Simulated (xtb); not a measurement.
**CsF (SMILES [F][Cs]), step by step**

Aim: a structure relaxation (GFN2-xTB), then vibrational wavenumbers, then vibrational wavenumbers of CsF. 

The calculation is run with xtb 6.7.1 later snapshot.

1 further run of the same task is left out (set aside as unsound or not needed).

### 1 The molecule

The species is CsF (2 atoms), meant as a singlet with charge 0. SMILES: `[F][Cs]`. Geometry: the measured bond length. The run starts from this shape.

Bond lengths: F1–Cs2 2.345 Å.

### 2 A geometry optimisation at GFN2-xTB (ALPB benzaldehyde) (run 1)

Input file mol.coord:

```
$coord
      0.000000000000      0.000000000000      0.000000000000  f
      0.000000000000      0.000000000000      4.432071056117  cs
$end
```

Launch:

```
$ xtb mol.coord --opt vtight -u 0 --alpb benzaldehyde > out.txt
```

Output:

```text
* xtb version 6.7.1
[...]
      * Solvation model:               ALPB
        Solvent                        benzaldehyde
[...]
        Solvent mass                       1.0612E+02 g/mol
[...]
          :  # basis functions                   8          :
[...]
          :  # electrons                         8          :
[...]
          :  Hamiltonian                  GFN2-xTB          :
[...]
          :  net charge                          0          :
          :  unpaired electrons                  0          :
[...]
   *** convergence criteria satisfied after 13 iterations ***
[...]
   *** GEOMETRY OPTIMIZATION CONVERGED AFTER 5 ITERATIONS ***
[...]
   *** convergence criteria satisfied after 3 iterations ***
[...]
         ::                     SUMMARY                     ::
         :::::::::::::::::::::::::::::::::::::::::::::::::::::
         :: total energy              -4.976760375888 Eh    ::
         :: w/o Gsasa/hb/shift        -4.974970321928 Eh    ::
         :: gradient norm              0.000001810654 Eh/a0 ::
         :: HOMO-LUMO gap              1.380730270056 eV    ::
         ::.................................................::
         :: SCC energy                -4.977863810119 Eh    ::
         :: -> isotropic ES            0.148628355455 Eh    ::
         :: -> anisotropic ES          0.007202607777 Eh    ::
         :: -> anisotropic XC         -0.000379858396 Eh    ::
         :: -> dispersion             -0.000377073844 Eh    ::
         :: -> Gsolv                  -0.014624938680 Eh    ::
         ::    -> Gelec               -0.012834884720 Eh    ::
         ::    -> Gsasa               -0.004050876128 Eh    ::
         ::    -> Ghb                  0.000000000000 Eh    ::
         ::    -> Gshift               0.002260822168 Eh    ::
[...]
         4        2.0000           -0.3504814              -9.5371 (HOMO)
         5                         -0.2997405              -8.1564 (LUMO)
[...]
     #   Z          covCN         q      C6AA      α(0)
     1   9          0.584    -0.721    18.371     5.054
     2  55          0.584     0.721   963.230   126.638
[...]
molecular dipole:
                 x           y           z       tot (Debye)
 q only:       -0.000      -0.000       3.261
   full:        0.000       0.000       3.685       9.366
molecular quadrupole (traceless):
[...]
          | TOTAL ENERGY               -4.976760375888 Eh   |
          | GRADIENT NORM               0.000001810654 Eh/α |
          | HOMO-LUMO GAP               1.380730270056 eV   |
           -------------------------------------------------
[...]
```

Standard error:

```text
normal termination of xtb
```

It took 0.022 s on 1 thread of Arm Neoverse V2, shared host.

Steps, from the record of the run:

```tsv
step	energy from the first frame kept (eV)
0	0.0000
1	-0.0011
2	-0.0017
3	-0.0018
4	-0.0018
```

After the run. Bond lengths: F1–Cs2 2.394 Å.

### 3 The harmonic vibrations at GFN2-xTB (ALPB benzaldehyde) (run 2)

Input file coord:

```
$coord
      0.000000000000      0.000000000000     -0.046260495531  f
      0.000000000000     -0.000000000000      4.478348559183  cs
$end
```

Launch:

```
$ xtb coord --gfn 2 --alpb benzaldehyde --hess -c 0 > xtb.out 2> xtb.err
```

Output:

```text
* xtb version 6.7.1
[...]
      * Solvation model:               ALPB
        Solvent                        benzaldehyde
[...]
        Solvent mass                       1.0612E+02 g/mol
[...]
          :  # basis functions                   8          :
[...]
          :  # electrons                         8          :
[...]
          :  Hamiltonian                  GFN2-xTB          :
[...]
          :  net charge                          0          :
          :  unpaired electrons                  0          :
[...]
   *** convergence criteria satisfied after 13 iterations ***
[...]
         ::                     SUMMARY                     ::
         :::::::::::::::::::::::::::::::::::::::::::::::::::::
         :: total energy              -4.976760375889 Eh    ::
         :: w/o Gsasa/hb/shift        -4.974970321881 Eh    ::
         :: gradient norm              0.000001798149 Eh/a0 ::
         :: HOMO-LUMO gap              1.380730417932 eV    ::
         ::.................................................::
         :: SCC energy                -4.977863806997 Eh    ::
         :: -> isotropic ES            0.148628333037 Eh    ::
         :: -> anisotropic ES          0.007202607841 Eh    ::
         :: -> anisotropic XC         -0.000379858536 Eh    ::
         :: -> dispersion             -0.000377073828 Eh    ::
         :: -> Gsolv                  -0.014624941286 Eh    ::
         ::    -> Gelec               -0.012834887278 Eh    ::
         ::    -> Gsasa               -0.004050876176 Eh    ::
         ::    -> Ghb                  0.000000000000 Eh    ::
         ::    -> Gshift               0.002260822168 Eh    ::
[...]
         4        2.0000           -0.3504814              -9.5371 (HOMO)
         5                         -0.2997405              -8.1564 (LUMO)
[...]
     #   Z          covCN         q      C6AA      α(0)
     1   9          0.584    -0.721    18.371     5.054
     2  55          0.584     0.721   963.230   126.638
[...]
molecular dipole:
                 x           y           z       tot (Debye)
 q only:        0.000       0.000       3.261
   full:        0.000       0.000       3.685       9.366
molecular quadrupole (traceless):
[...]
          | TOTAL ENERGY               -4.976760375889 Eh   |
          | TOTAL ENTHALPY             -4.972471898187 Eh   |
          | TOTAL FREE ENERGY          -5.000833144438 Eh   |
          | GRADIENT NORM               0.000001797320 Eh/α |
[...]
```

Standard error:

```text
normal termination of xtb
```

It also wrote vibspectrum:

```text
$vibrational spectrum
#  mode     symmetry     wave number   IR intensity    selection rules
#                         cm**(-1)      (km*mol⁻¹)        IR
     1                       0.00         0.00000          -
     2                       0.00         0.00000          -
     3                       0.00         0.00000          -
     4                       0.00         0.00000          -
     5                       0.00         0.00000          -
     6        a            147.72         5.31433         YES
$end
```

It took 0.021 s on 1 thread of Arm Neoverse V2, shared host.

### 4 Vibrational wavenumbers at GFN2-xTB (ALPB benzaldehyde) (run 3)

Input file detailed.inp:

```
$chrg 0
$spin 0
$thermo
   temp=298.15,400.0,600.0,800.0,1000.0,1500.0
$end
```

coord is that of step 3.

Launch:

```
$ xtb coord --input detailed.inp --hess --alpb benzaldehyde > coord.out 2> xtb.err
```

Output:

```text
* xtb version 6.7.1
[...]
      * Solvation model:               ALPB
        Solvent                        benzaldehyde
[...]
        Solvent mass                       1.0612E+02 g/mol
[...]
          :  # basis functions                   8          :
[...]
          :  # electrons                         8          :
[...]
          :  Hamiltonian                  GFN2-xTB          :
[...]
          :  net charge                          0          :
          :  unpaired electrons                  0          :
[...]
   *** convergence criteria satisfied after 13 iterations ***
[...]
         ::                     SUMMARY                     ::
         :::::::::::::::::::::::::::::::::::::::::::::::::::::
         :: total energy              -4.976760375889 Eh    ::
         :: w/o Gsasa/hb/shift        -4.974970321881 Eh    ::
         :: gradient norm              0.000001798149 Eh/a0 ::
         :: HOMO-LUMO gap              1.380730417932 eV    ::
         ::.................................................::
         :: SCC energy                -4.977863806997 Eh    ::
         :: -> isotropic ES            0.148628333037 Eh    ::
         :: -> anisotropic ES          0.007202607841 Eh    ::
         :: -> anisotropic XC         -0.000379858536 Eh    ::
         :: -> dispersion             -0.000377073828 Eh    ::
         :: -> Gsolv                  -0.014624941286 Eh    ::
         ::    -> Gelec               -0.012834887278 Eh    ::
         ::    -> Gsasa               -0.004050876176 Eh    ::
         ::    -> Ghb                  0.000000000000 Eh    ::
         ::    -> Gshift               0.002260822168 Eh    ::
[...]
         4        2.0000           -0.3504814              -9.5371 (HOMO)
         5                         -0.2997405              -8.1564 (LUMO)
[...]
     #   Z          covCN         q      C6AA      α(0)
     1   9          0.584    -0.721    18.371     5.054
     2  55          0.584     0.721   963.230   126.638
[...]
molecular dipole:
                 x           y           z       tot (Debye)
 q only:        0.000       0.000       3.261
   full:        0.000       0.000       3.685       9.366
molecular quadrupole (traceless):
[...]
          | TOTAL ENERGY               -4.976760375889 Eh   |
          | TOTAL ENTHALPY             -4.955376453996 Eh   |
          | TOTAL FREE ENERGY          -5.132454295104 Eh   |
          | GRADIENT NORM               0.000001797320 Eh/α |
[...]
```

Standard error:

```text
normal termination of xtb
```

It also wrote vibspectrum:

```text
$vibrational spectrum
#  mode     symmetry     wave number   IR intensity    selection rules
#                         cm**(-1)      (km*mol⁻¹)        IR
     1                       0.00         0.00000          -
     2                       0.00         0.00000          -
     3                       0.00         0.00000          -
     4                       0.00         0.00000          -
     5                       0.00         0.00000          -
     6        a            147.72         5.31433         YES
$end
```

It took 0.021 s on 1 thread of Arm Neoverse V2, shared host.

### 5 Results

```
                                       quantity         value
       run 1, GFN2-xTB: total energy at the end   -4.97676 Eh
                 run 1, GFN2-xTB: dipole moment        9.37 D
                   run 1, GFN2-xTB: HOMO energy      -9.54 eV
                   run 1, GFN2-xTB: LUMO energy      -8.16 eV
                 run 1, GFN2-xTB: HOMO–LUMO gap       1.38 eV
                   run 1, GFN2-xTB: bond length       2.394 Å
             run 1, GFN2-xTB: dispersion energy  -0.99 kJ/mol
    run 1, GFN2-xTB: solvent term in the energy  -38.4 kJ/mol
run 1, GFN2-xTB: mean polarisability (D4 model)   131.7 bohr³
           run 2, GFN2-xTB: harmonic wavenumber      148 cm⁻¹
             run 2, GFN2-xTB: zero-point energy    0.9 kJ/mol
```

What this shows: The optimisation (run 1, GFN2-xTB) took 5 steps and changed the energy by -0.002 eV. The one mode (run 2, GFN2-xTB) is real, so the shape is a minimum at this level. The one mode (run 3, GFN2-xTB) is real, so the shape is a minimum at this level.
